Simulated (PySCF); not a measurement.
# NiN3H6: ligand-field states, spin distribution, part 2 of 2

PySCF 2.14.0. Atoms count from 0. The steps go on from the part before.

## 7. Spin distribution: unrestricted DFT, spin states

The job: settings as JSON, then the geometry in Å.

```
{"job": {"kind": "spin", "xc": "PBE0"}, "charge": 0, "metal": "Ni", "open_shell": "d7"}
Ni     0.000000     0.000000     0.000000
N      1.777881    -0.375804    -0.000000
H      2.178789    -1.304093    -0.000000
H      2.531406     0.296606     0.000000
N     -1.777881    -0.375804    -0.000000
H     -2.531406     0.296606     0.000000
H     -2.178789    -1.304093    -0.000000
N      0.000000     1.847991     0.000000
H      0.825654     2.435761     0.000000
H     -0.825654     2.435761     0.000000
```

With the program's defaults for keys left out, this is: unrestricted DFT energies of the spin multiplicities at one geometry, beside CASSCF and NEVPT2 of the metal shell.

Standard output:

```text
multiplicity 4
final grid: 78248 points
cycle   1  E = -1687.9389067443  dE = -3.986e-02  |g| = 4.097e-01  |ddm| = 5.170e-01
cycle   2  E = -1687.3437951285  dE =  5.951e-01  |g| = 1.669e+00  |ddm| = 8.593e-01
cycle   3  E = -1687.9861991570  dE = -6.424e-01  |g| = 4.389e-02  |ddm| = 6.417e-01
cycle   4  E = -1687.9834434665  dE =  2.756e-03  |g| = 1.446e-01  |ddm| = 9.536e-02
cycle   5  E = -1687.9869807914  dE = -3.537e-03  |g| = 9.300e-02  |ddm| = 4.922e-02
cycle   6  E = -1687.9891482859  dE = -2.167e-03  |g| = 2.780e-02  |ddm| = 5.219e-02
cycle   7  E = -1687.9895100025  dE = -3.617e-04  |g| = 4.707e-03  |ddm| = 2.758e-02
cycle   8  E = -1687.9895712593  dE = -6.126e-05  |g| = 4.038e-03  |ddm| = 1.068e-02
cycle   9  E = -1687.9896857102  dE = -1.145e-04  |g| = 6.117e-03  |ddm| = 2.969e-02
cycle  10  E = -1687.9897318173  dE = -4.611e-05  |g| = 1.388e-03  |ddm| = 1.943e-02
cycle  11  E = -1687.9897409941  dE = -9.177e-06  |g| = 2.219e-04  |ddm| = 1.247e-02
cycle  12  E = -1687.9897411651  dE = -1.711e-07  |g| = 2.267e-04  |ddm| = 1.246e-03
converged SCF energy = -1687.9897411651
multiplicity 2
final grid: 78248 points
cycle   1  E = -1687.9025762149  dE = -6.648e-02  |g| = 3.831e-01  |ddm| = 5.550e-01
cycle   2  E = -1687.4058901069  dE =  4.967e-01  |g| = 1.558e+00  |ddm| = 7.904e-01
cycle   3  E = -1687.9414292104  dE = -5.355e-01  |g| = 9.586e-02  |ddm| = 5.419e-01
cycle   4  E = -1687.9447330260  dE = -3.304e-03  |g| = 5.802e-02  |ddm| = 1.059e-01
cycle   5  E = -1687.9457957641  dE = -1.063e-03  |g| = 4.995e-02  |ddm| = 4.567e-02
cycle   6  E = -1687.9465579382  dE = -7.622e-04  |g| = 1.471e-02  |ddm| = 3.085e-02
cycle   7  E = -1687.9468372131  dE = -2.793e-04  |g| = 7.387e-03  |ddm| = 3.428e-02
cycle   8  E = -1687.9469060800  dE = -6.887e-05  |g| = 5.407e-03  |ddm| = 8.580e-03
cycle   9  E = -1687.9469066888  dE = -6.088e-07  |g| = 5.404e-03  |ddm| = 8.116e-05
cycle  10  E = -1687.9466096115  dE =  2.971e-04  |g| = 5.738e-03  |ddm| = 4.350e-02
cycle  11  E = -1687.9460588749  dE =  5.507e-04  |g| = 1.280e-02  |ddm| = 1.501e-01
cycle  12  E = -1687.9459914408  dE =  6.743e-05  |g| = 1.834e-02  |ddm| = 7.391e-03
cycle  13  E = -1687.9461121350  dE = -1.207e-04  |g| = 1.032e-02  |ddm| = 2.692e-02
cycle  14  E = -1687.9461214036  dE = -9.269e-06  |g| = 5.131e-03  |ddm| = 2.739e-02
cycle  15  E = -1687.9461320438  dE = -1.064e-05  |g| = 2.054e-03  |ddm| = 4.847e-03
cycle  16  E = -1687.9461328968  dE = -8.530e-07  |g| = 1.064e-03  |ddm| = 1.696e-03
cycle  17  E = -1687.9461335520  dE = -6.552e-07  |g| = 1.443e-04  |ddm| = 3.106e-03
converged SCF energy = -1687.9461335520
```

Wall time 18 s (1 thread of Arm Neoverse V1, shared host); peak memory 0.52 GiB.

## 8. Ligand-field states: state-averaged CASSCF (basis x2c-TZVPall)

The job, as its differences from that of step 7:

```diff
@@ -1,2 +1,2 @@
-{"job": {"kind": "spin", "xc": "PBE0"}, "charge": 0, "metal": "Ni", "open_shell": "d7"}
+{"job": {"kind": "lf", "basis": "x2c-TZVPall", "nevpt": true}, "charge": 0, "metal": "Ni", "open_shell": "d7"}
 Ni     0.000000     0.000000     0.000000
```

Method: state-averaged CASSCF of the metal d shell, SC-NEVPT2 on the averaged canonical orbitals, state-interaction spin-orbit coupling.

Standard output:

```text
basis functions 177, electrons 55, active (7e, 5o)
stage 1: DIIS on the effective Fock matrix, level shift 0.30
cycle   1  E = -1678.6562176242  dE = -1.679e+03  max|g| = 3.602e+00
cycle   2  E = -1682.9338293024  dE = -4.278e+00  max|g| = 2.241e+00
cycle   3  E = -1683.9946723259  dE = -1.061e+00  max|g| = 2.514e+00
cycle   4  E = -1685.6252675597  dE = -1.631e+00  max|g| = 1.674e-01
cycle   5  E = -1685.7362281840  dE = -1.110e-01  max|g| = 1.008e-01
cycle   6  E = -1685.7614701030  dE = -2.524e-02  max|g| = 7.268e-02
cycle   7  E = -1685.7807669585  dE = -1.930e-02  max|g| = 8.971e-02
cycle   8  E = -1685.7992015830  dE = -1.843e-02  max|g| = 9.808e-02
cycle   9  E = -1685.8147583364  dE = -1.556e-02  max|g| = 8.806e-02
cycle  10  E = -1685.8323026526  dE = -1.754e-02  max|g| = 8.237e-02
cycle  11  E = -1685.8446835948  dE = -1.238e-02  max|g| = 6.011e-02
cycle  12  E = -1685.8446334951  dE =  5.010e-05  max|g| = 5.821e-02
cycle  13  E = -1685.8414773633  dE =  3.156e-03  max|g| = 7.445e-02
cycle  14  E = -1685.8329071509  dE =  8.570e-03  max|g| = 8.921e-02
cycle  15  E = -1685.8170607777  dE =  1.585e-02  max|g| = 1.097e-01
cycle  16  E = -1685.6699188465  dE =  1.471e-01  max|g| = 3.278e-01
stage 2: quasi-Newton rotations from the point of smallest gradient
cycle  18  E = -1685.8582354415  dE = -1.360e-02  max|g| = 9.641e-02
cycle  19  E = -1685.8608334479  dE = -2.598e-03  max|g| = 1.225e-01
cycle  20  E = -1685.8691703837  dE = -8.337e-03  max|g| = 1.760e-02
cycle  21  E = -1685.8695606762  dE = -3.903e-04  max|g| = 6.068e-03
cycle  22  E = -1685.8696463790  dE = -8.570e-05  max|g| = 1.587e-03
cycle  23  E = -1685.8696546011  dE = -8.222e-06  max|g| = 7.249e-04
cycle  24  E = -1685.8696554172  dE = -8.161e-07  max|g| = 1.593e-04
cycle  25  E = -1685.8696554867  dE = -6.952e-08  max|g| = 7.506e-05
cycle  26  E = -1685.8696554987  dE = -1.195e-08  max|g| = 2.690e-05
cycle  27  E = -1685.8696554998  dE = -1.100e-09  max|g| = 9.156e-06
converged average energy = -1685.8696554998

 mult deg   label        CASSCF/cm-1   NEVPT2/cm-1
   4   1   4B2                 0.0           0.0
   2   1   2A2             11380.5       10152.5
   4   1   4A2               614.8       11576.1
   4   1   4B1              1700.2       12071.0
   2   1   2B1             13066.9       13083.6
   2   1   2B2             15713.7       17142.9
   2   1   2A1             18505.7       17250.5
   4   1   4A1              9353.8       18832.2
   2   1   2B2             18886.3       21435.0
   4   1   4A2              8158.4       21450.5
   2   1   2A1             11805.4       21556.5
   4   1   4B2              3440.4       22025.9
   4   1   4B1              9195.5       22554.6
   2   1   2B1             19793.8       27078.3
   2   1   2A2             20141.4       28442.7
   2   1   2B1             22118.5       29509.9
   2   1   2A2             20508.6       29937.8
   2   1   2A1             27295.3       30862.2
   4   1   4B1             19494.0       31618.7
   2   1   2B2             27323.6       32010.6
   2   1   2B1             26629.7       34043.9
   2   1   2A2             27118.4       34621.6
   2   1   2B1             30149.4       35202.6
   2   1   2A2             30065.7       35213.2
   2   1   2B2             23190.6       35386.5
   2   1   2A1             28734.8       35721.9
   4   1   4B2             27857.9       35999.4
   2   1   2A1             24806.6       36677.0
   4   1   4A2             24520.5       37030.5
   2   1   2B2             32097.4       40051.8
   2   1   2B2             29345.5       42435.4
   2   1   2A1             32708.0       44028.8
   2   1   2A2             33658.2       46275.7
   2   1   2B1             43233.7       46355.4
   2   1   2B1             33052.2       47590.5
   2   1   2B1             35252.8       48933.5
   2   1   2B2             37657.5       49096.9
   2   1   2A2             45298.1       50186.7
   2   1   2A2             37048.8       50622.0
   2   1   2A1             48131.7       54658.6
   2   1   2B2             47921.5       54686.0
   2   1   2B2             45440.0       55457.4
   2   1   2A1             38475.2       56695.1
   2   1   2A2             49224.7       57741.4
   2   1   2B1             49057.2       57875.6
   2   1   2A1             64587.7       65514.5
   2   1   2B2             65621.8       66927.4
   2   1   2A1             73685.9       71343.6
   2   1   2A2             73363.6       77713.0
   2   1   2B1             77258.2       81603.3

spin-orbit levels / cm-1
      0.00  x2  4B2 0.99
     22.61  x2  4B2 1.00
  10008.99  x2  2A2 0.92 4B1 0.06
  11536.33  x2  4A2 0.92 2B1 0.04
  11559.48  x2  4A2 0.97
  12052.52  x2  4B1 0.96
  12232.16  x2  4B1 0.92 2A2 0.06
  13179.90  x2  2B1 0.92 4A2 0.05
  17075.95  x2  2B2 0.79 2A1 0.12 4A1 0.06
  17417.14  x2  2A1 0.86 2B2 0.11
  18836.84  x2  4A1 0.97
  18934.78  x2  4A1 0.89 2B2 0.08
  20676.63  x2  4A2 0.38 2B2 0.27 2A1 0.13
  21031.79  x2  4A2 0.29 2B2 0.24 2A1 0.23
  21710.71  x2  4A2 0.51 2A1 0.26 4B2 0.19
  22011.76  x2  4A2 0.37 4B2 0.26 2B2 0.24
  22165.02  x2  4B2 0.53 4A2 0.27 2B2 0.16
  22626.80  x2  4B2 0.65 2A1 0.27 4A2 0.04
  22756.77  x2  4B1 0.89 4B2 0.06
  22942.64  x2  4B1 0.84 2B2 0.06 4A2 0.06
  27167.67  x2  2B1 0.97
  28511.27  x2  2A2 0.95
  29583.88  x2  2B1 0.97
  29991.06  x2  2A2 0.97
  30879.31  x2  2A1 0.91 4B1 0.06
  31422.68  x2  4B1 0.68 2B2 0.26 2A1 0.04
  31686.42  x2  4B1 0.93
  32277.06  x2  2B2 0.69 4B1 0.26
  34069.43  x2  2B1 0.90 2A2 0.04
  34580.65  x2  2A2 0.62 2B1 0.22 2B1 0.05
```

Run time: 11 s. Hardware: 1 thread of Arm Neoverse V1, shared host; peak memory 0.46 GiB.

Warnings kept with the result: strongly covalent, metal-shell active space is small for this complex.

Key values:

```
             quantity     value
spin-orbit constant ζ  629 cm⁻¹
```

Powder susceptibility:

| T (K) | χT (cm³ K/mol) | μ(eff) |
| --- | --- | --- |
| 2 | 1.405 | 3.35 |
| 20 | 1.960 | 3.96 |
| 100 | 2.081 | 4.08 |
| 300 | 2.105 | 4.10 |

## 9. Ligand-field states: state-averaged CASSCF (avg hs)

The job, as its differences from that of step 8:

```diff
@@ -1,2 +1,2 @@
-{"job": {"kind": "lf", "basis": "x2c-TZVPall", "nevpt": true}, "charge": 0, "metal": "Ni", "open_shell": "d7"}
+{"job": {"kind": "lf", "basis": {"metal": "x2c-TZVPall", "ligand": "x2c-SVPall"}, "nevpt": true, "avg": "hs"}, "charge": 0, "metal": "Ni", "open_shell": "d7"}
 Ni     0.000000     0.000000     0.000000
```

With the program's defaults for keys left out, this is: state-averaged CASSCF of the metal d shell, SC-NEVPT2 on the averaged canonical orbitals, state-interaction spin-orbit coupling.

Standard output:

```text
basis functions 120, electrons 55, active (7e, 5o)
stage 1: DIIS on the effective Fock matrix, level shift 0.30
cycle   1  E = -1678.6302565699  dE = -1.679e+03  max|g| = 3.590e+00
cycle   2  E = -1682.9982591476  dE = -4.368e+00  max|g| = 2.319e+00
cycle   3  E = -1684.3748195626  dE = -1.377e+00  max|g| = 2.265e+00
cycle   4  E = -1685.3229029458  dE = -9.481e-01  max|g| = 3.053e-01
cycle   5  E = -1685.5786859597  dE = -2.558e-01  max|g| = 2.475e-01
cycle   6  E = -1685.6877595571  dE = -1.091e-01  max|g| = 1.054e-01
cycle   7  E = -1685.7088774870  dE = -2.112e-02  max|g| = 6.435e-02
cycle   8  E = -1685.7163873924  dE = -7.510e-03  max|g| = 5.328e-02
cycle   9  E = -1685.7211734066  dE = -4.786e-03  max|g| = 7.005e-02
cycle  10  E = -1685.6983437716  dE =  2.283e-02  max|g| = 9.219e-02
cycle  11  E = -1685.6078440228  dE =  9.050e-02  max|g| = 1.431e-01
cycle  12  E = -1685.4741691817  dE =  1.337e-01  max|g| = 2.514e-01
cycle  13  E = -1685.2806867919  dE =  1.935e-01  max|g| = 4.617e-01
cycle  14  E = -1685.1033933787  dE =  1.773e-01  max|g| = 6.174e-01
cycle  15  E = -1684.9552104700  dE =  1.482e-01  max|g| = 7.310e-01
stage 2: quasi-Newton rotations from the point of smallest gradient
cycle  17  E = -1685.7337592639  dE = -1.737e-02  max|g| = 7.156e-02
cycle  18  E = -1685.7358674483  dE = -2.108e-03  max|g| = 1.309e-01
cycle  19  E = -1685.7449714686  dE = -9.104e-03  max|g| = 1.081e-02
cycle  20  E = -1685.7456784220  dE = -7.070e-04  max|g| = 9.210e-03
cycle  21  E = -1685.7459178807  dE = -2.395e-04  max|g| = 3.197e-03
cycle  22  E = -1685.7459424125  dE = -2.453e-05  max|g| = 1.522e-03
cycle  23  E = -1685.7459457811  dE = -3.369e-06  max|g| = 4.471e-04
cycle  24  E = -1685.7459461626  dE = -3.815e-07  max|g| = 1.330e-04
cycle  25  E = -1685.7459461892  dE = -2.660e-08  max|g| = 5.190e-05
cycle  26  E = -1685.7459461946  dE = -5.326e-09  max|g| = 2.458e-05
cycle  27  E = -1685.7459461952  dE = -5.903e-10  max|g| = 1.206e-05
cycle  28  E = -1685.7459461952  dE = -8.481e-11  max|g| = 3.134e-06
converged average energy = -1685.7459461952

 mult deg   label        CASSCF/cm-1   NEVPT2/cm-1
   4   1   4B2                 0.0           0.0
   4   1   4A2              1583.8        8525.0
   2   1   2A2             13228.1        9151.7
   4   1   4B1              2648.3        9311.5
   2   1   2B1             14603.4       12328.3
   2   1   2B2             17327.5       16787.6
   4   1   4B2              4825.8       17399.2
   4   1   4A1             10254.9       17821.4
   2   1   2A1             14299.6       17843.7
   2   1   2A1             20054.0       18164.5
   4   1   4A2              9416.3       18634.9
   4   1   4B1             10291.7       19722.9
   2   1   2B2             20633.9       21207.9
   2   1   2B1             21956.3       25330.3
   2   1   2A2             22401.6       27123.1
   2   1   2A2             22693.1       27197.6
   2   1   2B1             24303.4       28192.7
   4   1   4B1             21477.9       28767.6
   2   1   2B2             29986.1       31316.8
   2   1   2A1             29305.7       31480.0
   2   1   2B2             25599.3       32824.6
   2   1   2B1             29060.7       32944.6
   2   1   2A2             29597.1       33706.3
   2   1   2A1             26601.7       34162.7
   2   1   2B1             32409.9       34806.2
   4   1   4A2             26507.9       34825.8
   2   1   2A2             32321.2       34888.6
   4   1   4B2             29968.4       35194.1
   2   1   2A1             31363.3       36052.2
   2   1   2B2             31670.5       39291.1
   2   1   2B2             34579.4       39449.8
   2   1   2A1             35100.5       41936.4
   2   1   2A2             35935.3       43777.1
   2   1   2B1             35515.3       45365.1
   2   1   2B1             46509.6       46360.9
   2   1   2B1             37412.5       46573.0
   2   1   2B2             40080.7       49154.7
   2   1   2A2             39612.5       49593.8
   2   1   2A2             48525.5       50204.2
   2   1   2B2             48377.5       53060.9
   2   1   2A1             40283.5       53218.0
   2   1   2A1             51266.3       53878.1
   2   1   2B2             51404.8       54011.1
   2   1   2B1             52290.9       56759.2
   2   1   2A2             52497.9       56848.1
   2   1   2A1             69170.8       65081.4
   2   1   2B2             70326.5       66609.9
   2   1   2A1             78835.5       73010.1
   2   1   2A2             77515.4       76766.7
   2   1   2B1             81416.6       81044.4

spin-orbit levels / cm-1
      0.00  x2  4B2 0.99
     28.03  x2  4B2 0.99
   8548.13  x2  4A2 0.97
   8557.92  x2  4A2 0.90 2A2 0.05
   8705.38  x2  2A2 0.53 4B1 0.38 4A2 0.08
   9332.02  x2  4B1 0.98
   9829.43  x2  4B1 0.57 2A2 0.41
  12355.59  x2  2B1 0.95
  16614.17  x2  2B2 0.75 4A1 0.17 4A2 0.03
  16935.06  x2  4B2 0.60 2A1 0.27 4A2 0.07
  17430.80  x2  4B2 0.87 4A1 0.06 4A2 0.04
  17790.24  x2  4A1 0.79 4B2 0.10 4A2 0.06
  17949.34  x2  4A1 0.69 2B2 0.18 4A2 0.06
  18186.90  x2  2A1 0.71 4A2 0.15 4B1 0.03
  18498.03  x2  2A1 0.45 4B2 0.28 2A1 0.11
  18609.86  x2  4A2 0.49 2A1 0.21 4B1 0.12
  19013.82  x2  4A2 0.77 4A1 0.10 4B2 0.07
  19953.66  x2  4B1 0.92 4A1 0.03
  20084.79  x2  4B1 0.71 4A2 0.19 4A1 0.06
  21507.99  x2  2B2 0.89 4B1 0.08
  25451.28  x2  2B1 0.97
  27144.22  x2  2A2 0.85 2A2 0.06 4B1 0.06
  27270.93  x2  2A2 0.89 2A2 0.08
  28294.31  x2  2B1 0.97
  28741.33  x2  4B1 0.95
  28930.11  x2  4B1 0.91 2A2 0.04 2A2 0.03
  31424.46  x2  2B2 0.88 2A1 0.03
  31533.15  x2  2A1 0.92 2B2 0.04
  32869.34  x2  2B2 0.67 2B1 0.23 2A2 0.04
  33087.39  x2  2B1 0.72 2B2 0.22
```

Run time: 5.5 s. Hardware: 1 thread of Arm Neoverse V1, shared host; peak memory 0.34 GiB.

In short:

```csv
quantity,value
spin-orbit constant ζ,655 cm⁻¹
```

Powder susceptibility:

| T (K) | χT (cm³ K/mol) | μ(eff) |
| --- | --- | --- |
| 2 | 1.471 | 3.43 |
| 20 | 2.000 | 4.00 |
| 100 | 2.162 | 4.16 |
| 300 | 2.192 | 4.19 |

## 10. Ligand field across the series

From the NEVPT2 states (cm⁻¹; the spread is that of the fitted one-electron ligand-field levels):

| step | setting | ground state | next state | orbital spread | Racah B | ζ | μ(eff), 300 K |
| --- | --- | --- | --- | --- | --- | --- | --- |
| 3 | as given | 4B2 | 2A2 at 10668 | 17664 | 1100 | 628 | 4.09 |
| 8 | basis x2c-TZVPall | 4B2 | 2A2 at 10152 | 17574 | 1096 | 629 | 4.10 |
| 9 | avg hs | 4B2 | 4A2 at 8525 | 17107 | 1136 | 655 | 4.19 |

## 11. What came out

This closing draws on all 2 parts.

| quantity | value |
| --- | --- |
| rotational constants (main isotopes) | 7.87, 4.50, 2.86 GHz |
| spin-orbit constant ζ (step 3, state-averaged CASSCF) | 628 cm⁻¹ |
| ground multiplicity, μ(eff) at 300 K (step 3, 3 donors at 1.82 to 1.85 Å) | 4, 4.09 μB |
| ground multiplicity, μ(eff) at 300 K (step 8, 3 donors at 1.82 to 1.85 Å) | 4, 4.10 μB |
| ground multiplicity, μ(eff) at 300 K (step 9, 3 donors at 1.82 to 1.85 Å) | 4, 4.19 μB |

**Reading.** The optimisation took 6 steps and gained 0.600 eV; among the close pairs (by a distance rule), Ni0–N4 changed most, from 1.763 to 1.817 Å. In step 3, χT goes from 1.40 at 2 K to 2.09 cm³ K/mol at 300 K, as higher levels fill or mix in. The bonding is strongly covalent, and an active space of the metal's shell alone is small for it, so these values are rough.
